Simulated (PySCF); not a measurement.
# CuH₃: structure of the singlet

The task is one start of a wider search on CuH₃: the singlet, built as PBE0 minimum. It is relaxed, tested by its Hessian and followed downhill if it is a saddle.

Computed with PySCF 2.14.0. Level: PBE0, basis Cu def2-TZVP, H def2-TZVP, no relativity, density fitting.

## 1. The starting structure

4 atoms, charge 0, spin multiplicity 1.

Bond lengths: Cu1–H2 1.728 Å, Cu1–H3 1.728 Å, Cu1–H4 1.504 Å, H2–H3 0.782 Å. Angles: H2–Cu1–H3 26.2°, H2–Cu1–H4 166.9°, H3–Cu1–H4 166.9°, Cu1–H2–H3 76.9°, Cu1–H3–H2 76.9°.

```xyz
4
charge 0 multiplicity 1
Cu   -0.0109   -0.0263    0.0000
H     0.9958    1.3783    0.0000
H     0.2732    1.6783    0.0000
H    -0.5874   -1.4149    0.0000
```

## 2. Finding the electronic state

The steps below are one call of a driver around PySCF. For each, scf.py gives the equivalent set-up of the SCF; relaxations use the driver's own optimiser. After this first run the driver tries any further starts and a stability analysis.

Contents of scf.py:

```python
from pyscf import gto, scf, dft
mol = gto.M(atom='''
Cu    -0.010915    -0.026291     0.000000
H      0.995783     1.378298    -0.000000
H      0.273156     1.678295    -0.000000
H     -0.587409    -1.414939     0.000000''',
    basis={'Cu': 'def2-TZVP', 'H': 'def2-TZVP'},
    charge=0, spin=0)
mf = dft.RKS(mol, xc='PBE0')
mf.grids.atom_grid = (50, 194)
aux = {'Cu': 'def2-universal-JKFIT', 'H': 'def2-universal-JKFIT'}
mf = mf.density_fit(auxbasis=aux)
mf.conv_tol = 1e-08
mf.diis_space = 10
mf.max_cycle = 60
mf.init_guess = 'minao'
mf.verbose = 4
mf.kernel()
```

On the command line:

```bash
$ OMP_NUM_THREADS=2 python axn.py task.json out
```

The program printed:

```text
init E= -1641.45537828234
  HOMO = -0.110856753882679  LUMO = -0.00172391873876254  gap/eV = 2.96966
cycle= 1 E= -1641.00909523669  delta_E= 0.446  |g|= 3.48  |ddm|= 1.56
  HOMO = -0.413277863034339  LUMO = -0.157989402582034  gap/eV = 6.94675
cycle= 2 E= -1638.7609374457  delta_E= 2.25  |g|= 6.36  |ddm|= 3.75
  HOMO = -0.298855115462831  LUMO = -0.0537153517183322  gap/eV = 6.67059
cycle= 3 E= -1641.95332051461  delta_E= -3.19  |g|= 0.793  |ddm|= 2.57
  HOMO = -0.226844606002247  LUMO = -0.0157624268527794  gap/eV = 5.74384
cycle= 4 E= -1642.01989149134  delta_E= -0.0666  |g|=  0.2  |ddm|= 0.654
  HOMO = -0.246290494461946  LUMO = -0.0194153478456176  gap/eV = 6.17359
cycle= 5 E= -1642.02406566987  delta_E= -0.00417  |g|= 0.0118  |ddm|= 0.0956
  HOMO = -0.245023842167368  LUMO = -0.0206186650196445  gap/eV = 6.10638
cycle= 6 E= -1642.02409230544  delta_E= -2.66e-05  |g|= 0.00406  |ddm|= 0.0115
  HOMO = -0.245070260395293  LUMO = -0.0205963302888534  gap/eV = 6.10825
cycle= 7 E= -1642.0240940251  delta_E= -1.72e-06  |g|= 0.00114  |ddm|= 0.00349
  HOMO = -0.245002855121043  LUMO = -0.0205592424670478  gap/eV = 6.10742
cycle= 8 E= -1642.02409413813  delta_E= -1.13e-07  |g|= 0.000197  |ddm|= 0.00045
  HOMO = -0.24499566638254  LUMO = -0.0205552092192658  gap/eV = 6.10734
cycle= 9 E= -1642.02409414215  delta_E= -4.03e-09  |g|= 2.44e-05  |ddm|= 0.00012
  HOMO = -0.244998087678139  LUMO = -0.0205567437362273  gap/eV = 6.10736
Extra cycle  E= -1642.02409414174  delta_E= 4.08e-10  |g|= 7.61e-05  |ddm|= 3.4e-05
converged SCF energy = -1642.02409414174
```

This step, with its further starts and checks, ran for 2.4 s (2 threads of Arm Neoverse N1, shared host).

The test of internal stability found no lower closed-shell solution.

## 3. Relaxing the singlet from the PBE0 minimum start

The program finds C2v symmetry in the start, which this walk keeps.

scf.py, as its differences from that of step 2:

```diff
@@ -4,2 +4,2 @@
-H      0.995783     1.378298    -0.000000
-H      0.273156     1.678295    -0.000000
+H      0.995783     1.378298     0.000000
+H      0.273156     1.678295     0.000000
@@ -16 +15,0 @@
-mf.init_guess = 'minao'
```

Steps of the walk:

```csv
step,energy (Eh),change (kJ/mol),largest symmetric gradient (Eh/bohr)
0,-1642.024094,0.00,0.00004
```

The walk took 1 s.

It settles in C2v symmetry, 0.0 kJ/mol below the start, after 0 steps: Cu–H 1.504 Å, Cu–H 1.728 Å (×2), H–H 0.782 Å; Cu–H–H 76.9° (×2), H–Cu–H 26.2°, H–Cu–H 166.9° (×2).

## 4. Hessian and properties

The point is checked on the finer grid, and tightened if its gradient asks for it. The Hessian and the dipole derivatives come from central differences of analytic gradients, with steps of 0.02 bohr.

scf.py, as its differences from that of step 3:

```diff
@@ -10 +10 @@
-mf.grids.atom_grid = (50, 194)
+mf.grids.atom_grid = (75, 302)
@@ -13 +13 @@
-mf.conv_tol = 1e-08
+mf.conv_tol = 1e-10
```

This SCF starts from the last density.

SCF at the final geometry:

```text
init E= -1642.02403420698
  HOMO = -0.244995614138246  LUMO = -0.0205539924767768  gap/eV = 6.10737
cycle= 1 E= -1642.02403420698  delta_E= 5.23e-12  |g|= 9.74e-06  |ddm|= 3.76e-06
  HOMO = -0.244996831022188  LUMO = -0.0205543452803267  gap/eV = 6.10739
Extra cycle  E= -1642.02403420692  delta_E= 6.09e-11  |g|= 3.05e-05  |ddm|= 1.16e-05
converged SCF energy = -1642.02403420692
```

The whole step took 21 s.

Geometry: C2v; Cu–H 1.504 Å, Cu–H 1.728 Å (×2), H–H 0.782 Å; Cu–H–H 76.9° (×2), H–Cu–H 26.2°, H–Cu–H 166.9° (×2).

Harmonic modes (main isotopes):

| symmetry | ω (cm⁻¹) | IR (km/mol) | μ (u) |
| --- | --- | --- | --- |
| b2 | 431 | 81.2 | 1.04 |
| b1 | 505 | 32.0 | 1.05 |
| a1 | 761 | 1.6 | 1.04 |
| b2 | 1183 | 6.5 | 1.01 |
| a1 | 1891 | 58.3 | 1.02 |
| a1 | 3862 | 0.1 | 1.01 |

Every mode is real; the point is a minimum.

Constants and moments:

```
Dipole moment                                                   : 3.81 D
Highest occupied level                                          : -6.67 eV
Lowest empty level                                              : -0.56 eV
Rotational constants                                            : 54.65, 2.124, 2.045 cm⁻¹
Zero-point energy                                               : 51.6 kJ/mol
Principal polarisabilities                                      : 21.2, 27.5, 33.6 bohr³
Atomisation energy without zero-point energy                    : 726 kJ/mol
Principal traceless quadrupole moments about the centre of mass : -0.28, -0.21, 0.49 D Å
Entropy at 298.15 K and 1 bar                                   : 223.8 J/(mol K)
Heat capacity Cp at 298.15 K                                    : 48.3 J/(mol K)
Enthalpy at 298.15 K above 0 K                                  : 11.52 kJ/mol
Rotational symmetry number                                      : 2
```

Charges (e) and bond orders:

```json
{"atom": "Cu1", "Mulliken": "-0.30", "Löwdin": "0.00", "polar tensor": "0.17", "Mayer order to Cu1": "–"}
{"atom": "H2,3", "Mulliken": "0.14", "Löwdin": "0.11", "polar tensor": "0.07", "Mayer order to Cu1": "0.23"}
{"atom": "H4", "Mulliken": "0.02", "Löwdin": "-0.23", "polar tensor": "-0.31", "Mayer order to Cu1": "0.94"}
```

Outer orbital energies (eV). occupied: -77.17, -15.35, -8.93, -8.53, -8.44, -8.25, -8.25, -6.67; empty: -0.56, 0.70, 1.73, 2.18.

Mulliken populations on Cu1: s 7.20, p 12.22, d 9.87, f 0.00.

## 5. What came out

| quantity | value |
| --- | --- |
| minimum | singlet, C2v |
| geometry | Cu–H 1.504 Å, Cu–H 1.728 Å (×2), H–H 0.782 Å; Cu–H–H 76.9° (×2), H–Cu–H 26.2°, H–Cu–H 166.9° (×2) |
| wavenumbers (cm⁻¹) | 431 (b2), 505 (b1), 761 (a1), 1183 (b2), 1891 (a1), 3862 (a1) |
| dipole moment | 3.81 D |
| highest occupied, lowest empty level | -6.67, -0.56 eV |
| polar-tensor charge of Cu1 | +0.17 e |
| zero-point energy | 51.6 kJ/mol |
| entropy at 298.15 K | 223.8 J/(mol K) |
| atomisation energy (no zero-point energy) | 726 kJ/mol |

**Reading.** The molecule stays C2v, as typed, and the end point is a minimum. The strongest infrared band lies at 431 cm⁻¹ (b2). Other starts or spin states, not run here, may lie lower. 

The search up to here took 25 s.
